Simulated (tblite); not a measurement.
**IPEA1-xTB run of CH8AlNSi (SMILES [CH3][AlH][NH][SiH3])**

Aim: the vertical electron affinity of CH8AlNSi at IPEA1-xTB, from 2 runs. Input form: an ASE script.

The calculation is run with tblite 0.8.0.

8 further runs of the same task are left out: 1 that didn't finish, 7 set aside as unsound or not needed.

### 1 The system as given

CH8AlNSi has 12 atoms, charge 0, and is taken as a singlet. As SMILES, `[CH3][AlH][NH][SiH3]`. The shape comes from GFN2-xTB, which is rough for such elements, and wasn't checked as a minimum. This is one conformer, not always the lowest.

Bond lengths: C1–Al2 1.989 Å, Al2–N3 1.803 Å, N3–Si4 1.744 Å, C1–H5 1.096 Å, C1–H6 1.096 Å, C1–H7 1.096 Å, Al2–H8 1.540 Å, N3–H9 1.017 Å, Si4–H10 1.471 Å, Si4–H11 1.471 Å, Si4–H12 1.461 Å. Some angles: C1–Al2–N3 124.9°, Al2–N3–Si4 134.9°, C1–Al2–H8 120.3°, N3–Al2–H8 114.8°, Al2–C1–H5 110.9°, Al2–C1–H6 112.9°, Al2–C1–H7 113.0°, Al2–N3–H9 114.3°, Si4–N3–H9 110.8°, N3–Si4–H10 108.9°.

### 2 Energy and forces at IPEA1-xTB

job.py

```python
# IPEA1-xTB energy and gradient with ASE
import json
import numpy as np
from ase import Atoms
from ase.units import Bohr
from tblite.ase import TBLite
from ase.units import kcal, mol as mol_
from ase.units import Debye

atoms = Atoms(["C", "Al", "N", "Si", "H", "H", "H", "H", "H", "H", "H", "H"], positions=Bohr * np.array([
    [-4.173630, 2.340501, 0.934640],
    [-1.345523, 0.706172, -0.923906],
    [1.332257, -0.811524, 0.538421],
    [4.090992, -2.236359, -0.569034],
    [-5.568513, 3.121790, -0.381177],
    [-3.548358, 3.905214, 2.139094],
    [-5.192400, 1.030619, 2.174621],
    [-1.332144, 0.664787, -3.833064],
    [1.253777, -0.875718, 2.457041],
    [6.283831, -0.913324, 0.511643],
    [4.144925, -4.883846, 0.275390],
    [4.054785, -2.048312, -3.323669],
]))
start = atoms.get_positions()

atoms.calc = TBLite(method="IPEA1-xTB", charge=0, multiplicity=1, verbosity=0)
print(f"Potential energy: {atoms.get_potential_energy() / (kcal / mol_):.6f} kcal/mol")
print(f"Dipole: {np.linalg.norm(atoms.get_dipole_moment()) / Debye:.4f} D")
for a, q in zip(atoms, atoms.get_charges()):
    print(f"{a.symbol}{a.index + 1} {q:+.4f}")
print("Forces (eV/angstrom):")
for a, F in zip(atoms, atoms.get_forces()):
    print(f"{a.symbol:<2} {F[0]:11.6f} {F[1]:11.6f} {F[2]:11.6f}")
json.dump(dict(energy=atoms.get_potential_energy(), forces=atoms.get_forces().tolist(), dipole=atoms.get_dipole_moment().tolist(), charges=atoms.get_charges().tolist(),
               symbols=atoms.get_chemical_symbols(), start=start.tolist(), final=atoms.positions.tolist()), open("results.json", "w"))
```

Started as:

```sh
$ python job.py
```

Log:

```text
Potential energy: -8779.301727 kcal/mol
Dipole: 3.0648 D
C1 -0.1241
Al2 +0.2951
N3 -0.3440
Si4 +0.1737
H5 +0.0314
H6 +0.0370
H7 +0.0370
H8 -0.1091
H9 +0.1808
H10 -0.0621
H11 -0.0620
H12 -0.0538
Forces (eV/angstrom):
C     0.717804   -0.422686   -0.189532
Al   -0.950296    0.523166   -0.833565
N     0.697276   -0.365986   -0.397589
Si    0.252830   -0.139770    0.201871
H    -0.245243    0.139319   -0.050638
H     0.007396    0.181772    0.150672
H    -0.146262   -0.091661    0.149525
H     0.163339   -0.075226    0.420697
H    -0.126908    0.054798    0.625031
H    -0.530113   -0.448685   -0.393681
H     0.098850    0.722508   -0.326242
H     0.061326   -0.077548    0.643451
```

Run time: 0.16 s. Hardware: 1 thread of Arm Neoverse V2, shared host.

### 3 The doublet anion

script.py

```python
import json
import numpy as np
from ase import Atoms
from ase.units import Bohr
from tblite.ase import TBLite
from ase.units import kcal, mol as mol_
from ase.units import Debye

system = Atoms(["C", "Al", "N", "Si", "H", "H", "H", "H", "H", "H", "H", "H"], positions=Bohr * np.array([
    [-4.173630, 2.340501, 0.934640],
    [-1.345523, 0.706172, -0.923906],
    [1.332257, -0.811524, 0.538421],
    [4.090992, -2.236359, -0.569034],
    [-5.568513, 3.121790, -0.381177],
    [-3.548358, 3.905214, 2.139094],
    [-5.192400, 1.030619, 2.174621],
    [-1.332144, 0.664787, -3.833064],
    [1.253777, -0.875718, 2.457041],
    [6.283831, -0.913324, 0.511643],
    [4.144925, -4.883846, 0.275390],
    [4.054785, -2.048312, -3.323669],
]))
start = system.get_positions()

system.calc = TBLite(method="IPEA1-xTB", charge=-1, multiplicity=2, verbosity=0)
print(f"E: {system.get_potential_energy() / (kcal / mol_):.6f} kcal/mol")
print(f"Dipole: {np.linalg.norm(system.get_dipole_moment()) / Debye:.4f} D")
for a, q in zip(system, system.get_charges()):
    print(f"{a.symbol}{a.index + 1} {q:+.4f}")
print("Forces (eV/angstrom):")
for a, F in zip(system, system.get_forces()):
    print(f"{a.symbol:<2} {F[0]:11.6f} {F[1]:11.6f} {F[2]:11.6f}")
json.dump(dict(energy=system.get_potential_energy(), forces=system.get_forces().tolist(), dipole=system.get_dipole_moment().tolist(), charges=system.get_charges().tolist(),
               symbols=system.get_chemical_symbols(), start=start.tolist(), final=system.positions.tolist()), open("results.json", "w"))
```

Started as:

```sh
$ python script.py
```

Log:

```text
E: -8880.268148 kcal/mol
Dipole: 2.0146 D
C1 -0.1299
Al2 +0.1333
N3 -0.3510
Si4 -0.0052
H5 -0.0637
H6 -0.0738
H7 -0.0740
H8 -0.2252
H9 +0.0913
H10 -0.1102
H11 -0.1091
H12 -0.0824
Forces (eV/angstrom):
C     0.247830   -0.155693   -0.106475
Al   -1.073814    0.598041   -0.455170
N     1.250474   -0.684082   -0.450003
Si    0.077201   -0.036557    0.505220
H    -0.364112    0.206773   -0.109883
H     0.078709    0.246460    0.201998
H    -0.166992   -0.186071    0.204233
H     0.155552   -0.080994   -0.178533
H    -0.201064    0.096363    0.635522
H    -0.471363   -0.694548   -0.567937
H     0.325573    0.823421   -0.476913
H     0.142006   -0.133113    0.797940
```

Wall time 0.16 s (1 thread of Arm Neoverse V2, shared host).

### 4 Summary of results

At IPEA1-xTB:

| quantity | value |
| --- | --- |
| singlet CH8AlNSi: total energy | -13.99071 Eh |
| singlet CH8AlNSi: dipole moment | 3.06 D |
| singlet CH8AlNSi: largest force on an atom | 1.368 eV/Å |
| doublet anion: total energy | -14.15161 Eh |
| doublet anion: largest force on an atom | 1.495 eV/Å |
| vertical electron affinity (to the doublet anion) | 4.378 eV |

The largest force (singlet CH8AlNSi) is 1.37 eV/Å: the shape isn't a stationary point for this species at this level. A minimal valence basis can't be trusted even for the sign of an electron affinity. No empirical shift is applied, and without it xTB methods put this difference several eV too high. Mulliken charges (singlet CH8AlNSi) run from -0.34 on N3 to +0.30 on Al2. Mulliken charges (doublet anion) run from -0.35 on N3 to +0.13 on Al2.
